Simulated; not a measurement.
# TlF: how the settings move a single-point run

Aim: see which settings change the result for TlF, by how much, and at what cost. The cell is built on a prototype (h-MgO type) and needn't be the phase found in nature.

Method: reference: DFT, HSE06, plane waves, PAW.

3 further runs of the same task are left out: 1 for a known fault of the program, 2 that didn't finish.

## (1) The structure to begin with

The structure is hexagonal, space group P6_3/mmc (No. 194). Conventional cell: a = 4.615 Å, b = 4.615 Å, c = 5.582 Å, α = 90.00°, β = 90.00°, γ = 120.00°. Tl (site symmetry -6m2) is surrounded by 5 F at 2.66 to 2.79 Å. F (site symmetry -6m2) is surrounded by 5 Tl at 2.66 to 2.79 Å.

As a file:

```xyz
4
Lattice="4.6146 0.0000 0.0000 -2.3073 3.9964 0.0000 0.0000 0.0000 5.5822" Properties=species:S:1:pos:R:3 pbc="T T T"
Tl    0.0000    2.6643    1.3955
Tl    2.3073    1.3321    4.1866
F     2.3073    1.3321    1.3955
F     0.0000    2.6643    4.1866
```

## (2) The reference run

Contents of input.yaml:

```yaml
crystal:
  lattice:
    - [4.6146248747, 0.0, 0.0]
    - [-2.3073124374, 3.9963823704, 0.0]
    - [0.0, 0.0, 5.5821882798]
  atoms:
    - { symbol: Tl, position: [0.3333333333, 0.6666666667, 0.25] }
    - { symbol: Tl, position: [0.6666666667, 0.3333333333, 0.75] }
    - { symbol: F, position: [0.6666666667, 0.3333333333, 0.25] }
    - { symbol: F, position: [0.3333333333, 0.6666666667, 0.75] }
kpoints:
  mp_grid: { grid: [6, 6, 2] }
hamiltonian:
  xc: hse06
scf:
  occupations: { method: fixed }
  n_extra_bands: 5
output:
  forces: true
  stress: true
  eigenvalues: true
  write_density: true
  write_potential: true
  elf: true
  volumetric_format: npy
```

Launch:

```
$ dft run input.yaml --threads 4 --pin off --max-ram 3686MiB --backend cpu --events-out ev --progress --plain --runs-dir out
```

## (3) Variant: exchange pbe, correlation pbe, coeff 0.3, omega 0.1

input.yaml, as its differences from that of step 2:

```diff
@@ -13,3 +13,3 @@
 hamiltonian:
-  xc: hse06
+  xc: { exchange: pbe, correlation: pbe, exx: { coeff: 0.3, omega: 0.1 } }
 scf:
@@ -21,5 +21 @@
   eigenvalues: true
-  write_density: true
-  write_potential: true
-  elf: true
-  volumetric_format: npy
```

## (4) Variant: exchange pbe, correlation pbe, coeff 0.75

input.yaml, as its differences from that of step 2:

```diff
@@ -13,3 +13,3 @@
 hamiltonian:
-  xc: hse06
+  xc: { exchange: pbe, correlation: pbe, exx: { coeff: 0.75 } }
 scf:
@@ -21,5 +21 @@
   eigenvalues: true
-  write_density: true
-  write_potential: true
-  elf: true
-  volumetric_format: npy
```

What does the calculation give? Wanted: for each run, ending; energy change; pressure; gap; force.

**Answer**, as computed:

```csv
run,ending,energy change,pressure (GPa),gap (eV),force (eV/Å),cycles,time
reference,converged,-,1.5,3.99,0.00,13,55 s
"1: exchange pbe, correlation pbe, coeff 0.3, omega 0.1",converged,not comparable,1.4,4.58,0.00,13,71 s
"2: exchange pbe, correlation pbe, coeff 0.75",converged,not comparable,0.5,8.02,0.00,19,68 s
```

Times don't compare one to one where runs were asked for different outputs or read a saved state (see the inputs); cycles may leave out searches for a lower state.

Residual by cycle in the longest SCF loop of each run; runs are numbered as in the table. The quantity is the density residual dr2, in eV.

```csv
cycle,reference,run 1,run 2
1,0.137,0.17,2.6e-4
2,0.0452,0.0349,6.0e-5
3,0.00406,0.00643,1.7e-5
4,0.0014,0.00142,2.0e-6
5,1.8e-5,0.00124,2.5e-7
6,4.4e-6,2.6e-6,2.4e-8
7,-,-,2.1e-9
```

**Reading.** The gap of the reference lacks spin-orbit coupling, though the cell holds Tl.

Timing: 4 timed runs behind this (inputs of 4 atoms; 1 unconverged or failed) lasted 53 to 71 s of wall time each, on 4 threads (processor not recorded). Of these: HSE06 single point, 55 s. The program was a development build.
